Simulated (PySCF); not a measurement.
# C₁₄H₁₂N₂, a rigid stack of rings: interaction energy, part 3 of 3

PySCF 2.14.0. Atoms count from 0, parts from 1. Earlier steps stand in the parts before.

## (7) Counterpoise and decomposition: parallel, height 3.6, slip 0 Å, twist 120°

The job: settings as JSON, then the geometry in Å.

```
{"job": {"kind": "inter", "xc": "PBE0", "basis": "def2-SVP", "disp": "d3bj"}, "charge": 0, "multiplicity": 1, "parts": [{"atoms": "0-9", "charge": 0, "multiplicity": 1}, {"atoms": "10-27", "charge": 0, "multiplicity": 1}]}
C      1.208483     0.691517    -0.000961
C      1.209975    -0.689068     0.000807
C     -0.034839    -1.317425     0.000046
N     -1.172220    -0.650464    -0.000790
N     -1.173747     0.648108     0.000622
C     -0.037652     1.317333     0.000276
H      2.123161     1.265337    -0.004019
H      2.125777    -1.260908     0.002716
H     -0.128417    -2.394394     0.000012
H     -0.132681     2.394200     0.002110
C     -1.335554     2.312723     3.600069
C      0.050286     2.186210     3.599617
C      0.379948     0.829258     3.600185
C      1.657662     0.303065     3.599399
C      2.045829    -1.028965     3.600028
C      1.250898    -2.166740     3.601023
C     -0.131831    -2.286178     3.599868
C     -1.091193    -1.284012     3.598574
C     -0.907697     0.085539     3.600494
C     -1.918348     1.049100     3.600743
H     -1.873868     3.244762     3.599093
H      0.757297     2.995609     3.598425
H      2.459927     1.033413     3.598190
H      3.114425    -1.207004     3.599746
H      1.793063    -3.105767     3.602224
H     -0.511997    -3.300505     3.600294
H     -2.124618    -1.614243     3.596600
H     -2.972943     0.842301     3.601955
```

With the program's defaults for keys left out, this is: PBE0-D3(BJ)/def2-SVP interaction energy, counterpoise and uncorrected, gas phase.

The log of the run:

```text
part 1, own basis, geometry of the cluster: E = -263.7837833054 (as before)

part 2, own basis, geometry of the cluster
coarse grid: 15824 points
cycle   1  E = -385.0004033572  dE =  1.878e+00  |g| = 3.716e-01  |ddm| = 5.505e+00
cycle   2  E = -384.9749909840  dE =  2.541e-02  |g| = 4.732e-01  |ddm| = 1.241e+00
cycle   3  E = -385.0325051735  dE = -5.751e-02  |g| = 1.846e-01  |ddm| = 7.937e-01
cycle   4  E = -385.0435635931  dE = -1.106e-02  |g| = 3.383e-02  |ddm| = 2.730e-01
cycle   5  E = -385.0438725853  dE = -3.090e-04  |g| = 1.379e-02  |ddm| = 6.048e-02
cycle   6  E = -385.0439200613  dE = -4.748e-05  |g| = 2.999e-03  |ddm| = 1.779e-02
cycle   7  E = -385.0439222902  dE = -2.229e-06  |g| = 5.672e-04  |ddm| = 3.952e-03
final grid: 155056 points
cycle   8  E = -385.1018859599  dE = -3.435e-05  |g| = 7.123e-03  |ddm| = 5.610e-02
cycle   9  E = -385.1018851902  dE =  7.697e-07  |g| = 7.467e-03  |ddm| = 2.172e-02
cycle  10  E = -385.1019004026  dE = -1.521e-05  |g| = 1.484e-03  |ddm| = 1.245e-02
cycle  11  E = -385.1019009834  dE = -5.808e-07  |g| = 3.032e-04  |ddm| = 2.117e-03
cycle  12  E = -385.1019010018  dE = -1.843e-08  |g| = 1.836e-04  |ddm| = 6.063e-04
cycle  13  E = -385.1019010125  dE = -1.069e-08  |g| = 3.069e-05  |ddm| = 2.618e-04
cycle  14  E = -385.1019010127  dE = -2.051e-10  |g| = 1.691e-05  |ddm| = 5.616e-05
converged SCF energy = -385.1019010127

part 1, own basis, relaxed alone: E = -263.7837820646 (as before)

part 2, own basis, relaxed alone: E = -385.1018866662 (as before)

cluster
final grid: 243360 points
cycle   1  E = -648.8868441052  dE = -2.859e-03  |g| = 4.142e-02  |ddm| = 6.805e-01
cycle   2  E = -648.8847943216  dE =  2.050e-03  |g| = 9.007e-02  |ddm| = 2.047e-01
cycle   3  E = -648.8874306528  dE = -2.636e-03  |g| = 9.680e-03  |ddm| = 1.268e-01
cycle   4  E = -648.8874528408  dE = -2.219e-05  |g| = 3.871e-03  |ddm| = 1.667e-02
cycle   5  E = -648.8874573240  dE = -4.483e-06  |g| = 1.024e-03  |ddm| = 6.346e-03
cycle   6  E = -648.8874575934  dE = -2.695e-07  |g| = 5.375e-04  |ddm| = 2.085e-03
cycle   7  E = -648.8874576724  dE = -7.895e-08  |g| = 1.636e-04  |ddm| = 8.377e-04
cycle   8  E = -648.8874576799  dE = -7.506e-09  |g| = 3.060e-05  |ddm| = 2.507e-04
cycle   9  E = -648.8874576801  dE = -2.353e-10  |g| = 1.454e-05  |ddm| = 5.756e-05
converged SCF energy = -648.8874576801

part 1 in the basis of the cluster
final grid: 243360 points
cycle   1  E = -263.7850364109  dE = -1.247e-03  |g| = 4.331e-03  |ddm| = 4.731e-01
cycle   2  E = -263.7850449515  dE = -8.541e-06  |g| = 3.151e-03  |ddm| = 2.353e-02
cycle   3  E = -263.7850466009  dE = -1.649e-06  |g| = 1.923e-03  |ddm| = 5.673e-03
cycle   4  E = -263.7850474305  dE = -8.296e-07  |g| = 6.863e-04  |ddm| = 2.435e-03
cycle   5  E = -263.7850475545  dE = -1.241e-07  |g| = 6.210e-05  |ddm| = 7.398e-04
cycle   6  E = -263.7850475554  dE = -8.174e-10  |g| = 2.028e-05  |ddm| = 7.933e-05
converged SCF energy = -263.7850475554

part 2 in the basis of the cluster
final grid: 243360 points
cycle   1  E = -385.1028864192  dE = -9.743e-04  |g| = 3.090e-03  |ddm| = 2.758e-01
cycle   2  E = -385.1028925263  dE = -6.107e-06  |g| = 1.741e-03  |ddm| = 1.344e-02
cycle   3  E = -385.1028931098  dE = -5.835e-07  |g| = 1.050e-03  |ddm| = 4.370e-03
cycle   4  E = -385.1028933479  dE = -2.381e-07  |g| = 5.088e-04  |ddm| = 2.016e-03
cycle   5  E = -385.1028934209  dE = -7.300e-08  |g| = 1.197e-04  |ddm| = 7.307e-04
cycle   6  E = -385.1028934255  dE = -4.574e-09  |g| = 1.980e-05  |ddm| = 1.797e-04
cycle   7  E = -385.1028934256  dE = -1.054e-10  |g| = 6.996e-06  |ddm| = 3.421e-05
converged SCF energy = -385.1028934256

Interaction energy (kcal/mol)
  counterpoise       -4.856
  uncorrected        -6.262
  dispersion part    -5.159
  deformation        -0.010
  binding            -4.866

Decomposition of the uncorrected value (kcal/mol)
  electrostatic      -0.308
  Pauli               1.385
  orbital            -2.179
  dispersion         -5.159

Charge of each part in the cluster: -0.010 0.010
```

Run time: 4.6 min. Hardware: 1 thread of AMD EPYC, shared host; peak memory 1.1 GiB.

Counterpoise interaction energy: -4.86 kcal/mol.

## (8) Counterpoise and decomposition: parallel, height 3.6, slip 0 Å, twist 180°

The job: settings as JSON, then the geometry in Å.

```
{"job": {"kind": "inter", "xc": "PBE0", "basis": "def2-SVP", "disp": "d3bj"}, "charge": 0, "multiplicity": 1, "parts": [{"atoms": "0-9", "charge": 0, "multiplicity": 1}, {"atoms": "10-27", "charge": 0, "multiplicity": 1}]}
C      1.208483     0.691517    -0.000961
C      1.209975    -0.689068     0.000807
C     -0.034839    -1.317425     0.000046
N     -1.172220    -0.650464    -0.000790
N     -1.173747     0.648108     0.000622
C     -0.037652     1.317333     0.000276
H      2.123161     1.265337    -0.004019
H      2.125777    -1.260908     0.002716
H     -0.128417    -2.394394     0.000012
H     -0.132681     2.394200     0.002110
C     -2.670654    -0.000262     3.600069
C     -1.868171     1.136654     3.599617
C     -0.528184     0.743673     3.600185
C      0.566369     1.587110     3.599399
C      1.914025     1.257257     3.600028
C      2.501901    -0.000060     3.601023
C      1.913973    -1.257258     3.599868
C      0.566390    -1.587007     3.598574
C     -0.527927    -0.743320     3.600494
C     -1.867722    -1.136788     3.600743
H     -3.746980    -0.000436     3.599093
H     -2.215625     2.153643     3.598425
H      0.335001     2.647066     3.598190
H      2.602509     2.093669     3.599746
H      3.586204    -0.000046     3.602224
H      2.602322    -2.093654     3.600294
H      0.335666    -2.647094     3.596600
H     -2.215926    -2.153494     3.601955
```

Level: PBE0-D3(BJ)/def2-SVP interaction energy, counterpoise and uncorrected, gas phase.

The log of the run:

```text
part 1, own basis, geometry of the cluster: E = -263.7837833054 (as before)

part 2, own basis, geometry of the cluster
coarse grid: 15824 points
cycle   1  E = -384.9998419163  dE =  1.877e+00  |g| = 3.720e-01  |ddm| = 5.505e+00
cycle   2  E = -384.9741740016  dE =  2.567e-02  |g| = 4.743e-01  |ddm| = 1.247e+00
cycle   3  E = -385.0319746124  dE = -5.780e-02  |g| = 1.851e-01  |ddm| = 7.956e-01
cycle   4  E = -385.0430842718  dE = -1.111e-02  |g| = 3.383e-02  |ddm| = 2.735e-01
cycle   5  E = -385.0433925838  dE = -3.083e-04  |g| = 1.388e-02  |ddm| = 6.047e-02
cycle   6  E = -385.0434407924  dE = -4.821e-05  |g| = 3.004e-03  |ddm| = 1.789e-02
cycle   7  E = -385.0434430290  dE = -2.237e-06  |g| = 5.818e-04  |ddm| = 3.988e-03
final grid: 155056 points
cycle   8  E = -385.1018550652  dE = -3.820e-05  |g| = 7.193e-03  |ddm| = 6.592e-02
cycle   9  E = -385.1018547634  dE =  3.018e-07  |g| = 7.440e-03  |ddm| = 2.121e-02
cycle  10  E = -385.1018696944  dE = -1.493e-05  |g| = 1.542e-03  |ddm| = 1.208e-02
cycle  11  E = -385.1018703326  dE = -6.382e-07  |g| = 4.129e-04  |ddm| = 2.279e-03
cycle  12  E = -385.1018703794  dE = -4.681e-08  |g| = 1.830e-04  |ddm| = 7.535e-04
cycle  13  E = -385.1018703892  dE = -9.860e-09  |g| = 3.008e-05  |ddm| = 2.456e-04
cycle  14  E = -385.1018703894  dE = -1.702e-10  |g| = 1.738e-05  |ddm| = 6.386e-05
converged SCF energy = -385.1018703894

part 1, own basis, relaxed alone: E = -263.7837820646 (as before)

part 2, own basis, relaxed alone: E = -385.1018866662 (as before)

cluster
final grid: 243360 points
cycle   1  E = -648.8851079127  dE = -2.376e-03  |g| = 5.686e-02  |ddm| = 6.477e-01
cycle   2  E = -648.8796538319  dE =  5.454e-03  |g| = 1.406e-01  |ddm| = 2.785e-01
cycle   3  E = -648.8862669446  dE = -6.613e-03  |g| = 7.246e-03  |ddm| = 1.827e-01
cycle   4  E = -648.8862803147  dE = -1.337e-05  |g| = 2.058e-03  |ddm| = 1.208e-02
cycle   5  E = -648.8862812024  dE = -8.877e-07  |g| = 1.152e-03  |ddm| = 3.888e-03
cycle   6  E = -648.8862815496  dE = -3.472e-07  |g| = 3.222e-04  |ddm| = 1.685e-03
cycle   7  E = -648.8862815837  dE = -3.406e-08  |g| = 5.935e-05  |ddm| = 6.054e-04
cycle   8  E = -648.8862815846  dE = -9.491e-10  |g| = 2.750e-05  |ddm| = 1.143e-04
converged SCF energy = -648.8862815846

part 1 in the basis of the cluster
final grid: 243360 points
cycle   1  E = -263.7850912109  dE = -1.307e-03  |g| = 4.557e-03  |ddm| = 4.593e-01
cycle   2  E = -263.7851004788  dE = -9.268e-06  |g| = 3.372e-03  |ddm| = 2.397e-02
cycle   3  E = -263.7851023676  dE = -1.889e-06  |g| = 2.039e-03  |ddm| = 5.980e-03
cycle   4  E = -263.7851033003  dE = -9.327e-07  |g| = 7.175e-04  |ddm| = 2.560e-03
cycle   5  E = -263.7851034364  dE = -1.361e-07  |g| = 6.813e-05  |ddm| = 7.699e-04
cycle   6  E = -263.7851034375  dE = -1.043e-09  |g| = 1.913e-05  |ddm| = 8.624e-05
cycle   7  E = -263.7851034376  dE = -9.385e-11  |g| = 3.699e-06  |ddm| = 2.363e-05
converged SCF energy = -263.7851034376

part 2 in the basis of the cluster
final grid: 243360 points
cycle   1  E = -385.1027895358  dE = -9.203e-04  |g| = 2.961e-03  |ddm| = 2.491e-01
cycle   2  E = -385.1027950718  dE = -5.536e-06  |g| = 1.697e-03  |ddm| = 1.231e-02
cycle   3  E = -385.1027956113  dE = -5.396e-07  |g| = 1.051e-03  |ddm| = 4.359e-03
cycle   4  E = -385.1027958679  dE = -2.566e-07  |g| = 4.391e-04  |ddm| = 1.938e-03
cycle   5  E = -385.1027959199  dE = -5.201e-08  |g| = 9.223e-05  |ddm| = 6.213e-04
cycle   6  E = -385.1027959226  dE = -2.724e-09  |g| = 2.136e-05  |ddm| = 1.477e-04
cycle   7  E = -385.1027959228  dE = -1.302e-10  |g| = 6.478e-06  |ddm| = 3.445e-05
converged SCF energy = -385.1027959228

Interaction energy (kcal/mol)
  counterpoise       -4.121
  uncorrected        -5.530
  dispersion part    -5.136
  deformation         0.009
  binding            -4.111

Decomposition of the uncorrected value (kcal/mol)
  electrostatic       0.429
  Pauli               1.404
  orbital            -2.227
  dispersion         -5.136

Charge of each part in the cluster: -0.011 0.011
```

Wall time 4.8 min (1 thread of AMD EPYC, shared host); peak memory 1.1 GiB.

Counterpoise interaction energy: -4.12 kcal/mol.

## (9) Side by side

Energies in kcal/mol, with wall time:

```
                                        run  counterpoise  BSSE  electrostatic  Pauli  orbital  dispersion     time
 parallel, height 3.6, slip 1.5 Å, twist 0°         -5.11  1.22          -1.54   1.63    -1.60       -4.82  5.3 min
  parallel, height 3.6, slip 0 Å, twist 15°         -5.43  1.42          -0.75   1.38    -2.35       -5.13  4.9 min
  parallel, height 3.6, slip 0 Å, twist 30°         -5.48  1.41          -0.80   1.37    -2.32       -5.14  5.2 min
  parallel, height 3.6, slip 0 Å, twist 60°         -5.50  1.43          -0.88   1.38    -2.27       -5.15  4.7 min
parallel, height 3.6, slip 1.5 Å, twist 90°         -5.58  1.13          -1.52   1.07    -1.58       -4.67  5.1 min
 parallel, height 3.6, slip 0 Å, twist 120°         -4.86  1.41          -0.31   1.38    -2.18       -5.16  4.6 min
 parallel, height 3.6, slip 0 Å, twist 180°         -4.12  1.41           0.43   1.40    -2.23       -5.14  4.8 min
```

## (10) What came out

This closing draws on all 3 parts.

```
                                                   quantity                    value
range of the interaction energy over the runs of this table  -5.58 to -4.12 kcal/mol
```

The interaction energy runs from -5.58 (parallel, height 3.6, slip 1.5 Å, twist 90°) to -4.12 kcal/mol (parallel, height 3.6, slip 0 Å, twist 180°); the stacks are rigid, not relaxed.
